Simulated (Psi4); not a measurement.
# H2 (SMILES [H][H]): revPBE/aug-cc-pVTZ

What is the vertical electron affinity of H2 at revPBE/aug-cc-pVTZ? 

The results are computed with Psi4 1.11.

9 further runs of the same task are left out: 7 that didn't finish, 2 set aside as unsound or not needed.

## (1) The system as given

H2: 2 atoms, total charge 0, spin state singlet. As SMILES, `[H][H]`. Geometry: relaxed at PBE0-D4/def2-TZVP.

Bond lengths: H1–H2 0.746 Å.

## (2) Energy and gradient at revPBE/aug-cc-pVTZ

Contents of input.inp:

```
memory 1600 mb

molecule molecule1 {
  H      0.60338955    -0.18746083     0.31274967
  H     -0.60338955     0.18746083    -0.31274967
  units bohr
  symmetry c1
  no_reorient
  no_com
}

set {
  basis aug-cc-pVTZ
  puream true
  e_convergence 1e-09
  d_convergence 1e-08
  scf_type pk
  dft_radial_points 99
  dft_spherical_points 590
}

energy_value = gradient("revpbe")
print_variables()
```

Launch:

```sh
$ psi4 input.inp input.out -n 1
```

input.out:

```text
[...]
  Running in c1 symmetry.
[...]
  Nuclear repulsion =    0.709214244738328
[...]
  Multiplicity = 1
[...]
  Nalpha       = 1
  Nbeta        = 1
[...]
    Number of basis functions: 46
[...]
   @RKS iter   1:    -1.16334695597706   -2.23247e-01   2.77291e-03 DIIS/ADIIS
[...]
   @RKS iter   6:    -1.17660416545836   -1.67644e-13   1.10482e-10 DIIS
[...]
    Orbital Energies [Eh]
    ---------------------
    Doubly Occupied:
       1A     -0.381388
    Virtual:
       2A      0.007032     3A      0.014058     4A      0.098092
       5A      0.102625     6A      0.102625     7A      0.207248
       8A      0.222517     9A      0.222517    10A      0.304480
      11A      0.317757    12A      0.582599    13A      0.635816
      14A      0.635816    15A      0.718358    16A      0.718358
      17A      0.749963    18A      0.749963    19A      0.753099
      20A      0.898994    21A      0.910433    22A      0.910433
      23A      0.923285    24A      0.923285    25A      1.295950
[...]
  @RKS Final Energy:    -1.17660416545836
   => Energetics <=
    Nuclear Repulsion Energy =              0.7092142447383281
    One-Electron Energy =                  -2.4984430194952747
    Two-Electron Energy =                   1.3144788431131291
    DFT Exchange-Correlation Energy =      -0.7018542338145414
    Empirical Dispersion Energy =           0.0000000000000000
    VV10 Nonlocal Energy =                  0.0000000000000000
    Total Energy =                         -1.1766041654583588
[...]
 Multipole Moments:
 ------------------------------------------------------------------------------------
     Multipole            Electronic (a.u.)      Nuclear  (a.u.)        Total (a.u.)
 ------------------------------------------------------------------------------------
 L = 1.  Multiply by 2.5417464519 to convert [e a0] to [Debye]
 Dipole X            :          0.0000000            0.0000000            0.0000000
 Dipole Y            :         -0.0000000            0.0000000           -0.0000000
 Dipole Z            :         -0.0000000            0.0000000           -0.0000000
 Magnitude           :                                                    0.0000000
[...]
  -Total Gradient:
     Atom            X                  Y                   Z
    ------   -----------------  -----------------  -----------------
       1       -0.001187526049     0.000368940130    -0.000615520073
       2        0.001187526049    -0.000368940130     0.000615520073
[...]
```

Run time: 1.9 s. Hardware: 1 thread of AMD EPYC 9R45 (Zen 5), shared host; peak memory 0.36 GiB.

## (3) The doublet anion

Contents of run.py:

```python
import psi4

psi4.set_memory(1600000000)
psi4.set_num_threads(1)
psi4.set_output_file('output.dat', False)

geom = psi4.geometry("""
-1 2
H
H 1 0.746146
units angstrom
symmetry c1
no_reorient
no_com
""")

options = {'basis': 'aug-cc-pVTZ', 'reference': 'uks', 'puream': True, 'e_convergence': 1e-09, 'd_convergence': 1e-08, 'scf_type': 'pk', 'dft_radial_points': 99, 'dft_spherical_points': 590, 'maxiter': 100}
psi4.set_options(options)

e, wfn = psi4.gradient('revpbe', molecule=geom, return_wfn=True)
print('gradient / Eh bohr^-1')
print(e.np.round(6))
print(f'energy = {wfn.energy():.10f} Eh')
```

Launch:

```sh
$ python run.py
```

output.dat:

```text
[...]
  Running in c1 symmetry.
[...]
  Nuclear repulsion =    0.709214028715560
[...]
  Multiplicity = 2
[...]
  Nalpha       = 2
  Nbeta        = 1
[...]
    Number of basis functions: 46
[...]
   @UKS iter   1:    -1.01611729249828   -7.60176e-02   5.52266e-03 DIIS/ADIIS
[...]
   @UKS iter   7:    -1.14081599673421   -1.86163e-10   9.60535e-09 DIIS
[...]
   @S^2 Observed:                7.500312853E-01
[...]
    Orbital Energies [Eh]
    ---------------------
    Alpha Occupied:
       1A     -0.225109     2A      0.082598
    Alpha Virtual:
       3A      0.097016     4A      0.208466     5A      0.251134
       6A      0.251134     7A      0.326451     8A      0.341315
       9A      0.341315    10A      0.423409    11A      0.439227
      12A      0.730794    13A      0.789451    14A      0.789451
      15A      0.870346    16A      0.870346    17A      0.882853
      18A      0.882853    19A      0.889056    20A      1.036467
      21A      1.065102    22A      1.065102    23A      1.074838
      24A      1.074838    25A      1.443534    26A      1.858806
[...]
  @UKS Final Energy:    -1.14081599673421
   => Energetics <=
    Nuclear Repulsion Energy =              0.7092140287155598
    One-Electron Energy =                  -2.7619613912232195
    Two-Electron Energy =                   1.7002773079990707
    DFT Exchange-Correlation Energy =      -0.7883459422256186
    Empirical Dispersion Energy =           0.0000000000000000
    VV10 Nonlocal Energy =                  0.0000000000000000
    Total Energy =                         -1.1408159967342075
[...]
 Multipole Moments:
 ------------------------------------------------------------------------------------
     Multipole            Electronic (a.u.)      Nuclear  (a.u.)        Total (a.u.)
 ------------------------------------------------------------------------------------
 L = 1.  Multiply by 2.5417464519 to convert [e a0] to [Debye]
 Dipole X            :          0.0000000            0.0000000            0.0000000
 Dipole Y            :          0.0000000            0.0000000            0.0000000
 Dipole Z            :          0.0000000            0.0000000            0.0000000
 Magnitude           :                                                    0.0000000
[...]
  -Total Gradient:
     Atom            X                  Y                   Z
    ------   -----------------  -----------------  -----------------
       1       -0.000000000000    -0.000000000000     0.009132941471
       2        0.000000000000     0.000000000000    -0.009132941471
[...]
```

The script printed:

```text
gradient / Eh bohr^-1
[[-0.       -0.        0.009133]
 [ 0.        0.       -0.009133]]
energy = -1.1408159967 Eh
```

It took 2.7 s on 1 thread of AMD EPYC 9R45 (Zen 5), shared host; peak memory 0.36 GiB.

## (4) Outcome

At revPBE/aug-cc-pVTZ:

| quantity | value |
| --- | --- |
| singlet H2: total energy | -1.17660 Eh |
| singlet H2: dipole moment | 0.00 D |
| singlet H2: HOMO energy | -10.38 eV |
| singlet H2: LUMO energy | 0.19 eV |
| singlet H2: HOMO–LUMO gap | 10.57 eV |
| singlet H2: largest force on an atom | 0.071 eV/Å |
| doublet anion: total energy | -1.14082 Eh |
| doublet anion: HOMO energy (highest over α and β) | 2.25 eV |
| doublet anion: LUMO energy (lowest over α and β) | 2.64 eV |
| doublet anion: ⟨S²⟩ | 0.750 |
| doublet anion: largest force on an atom | 0.470 eV/Å |
| vertical electron affinity (to the doublet anion) | -0.974 eV |

**Reading.** The anion lies 0.97 eV (94.0 kJ/mol) above the neutral: the electron isn't bound at this level, and such a value depends on the basis. 
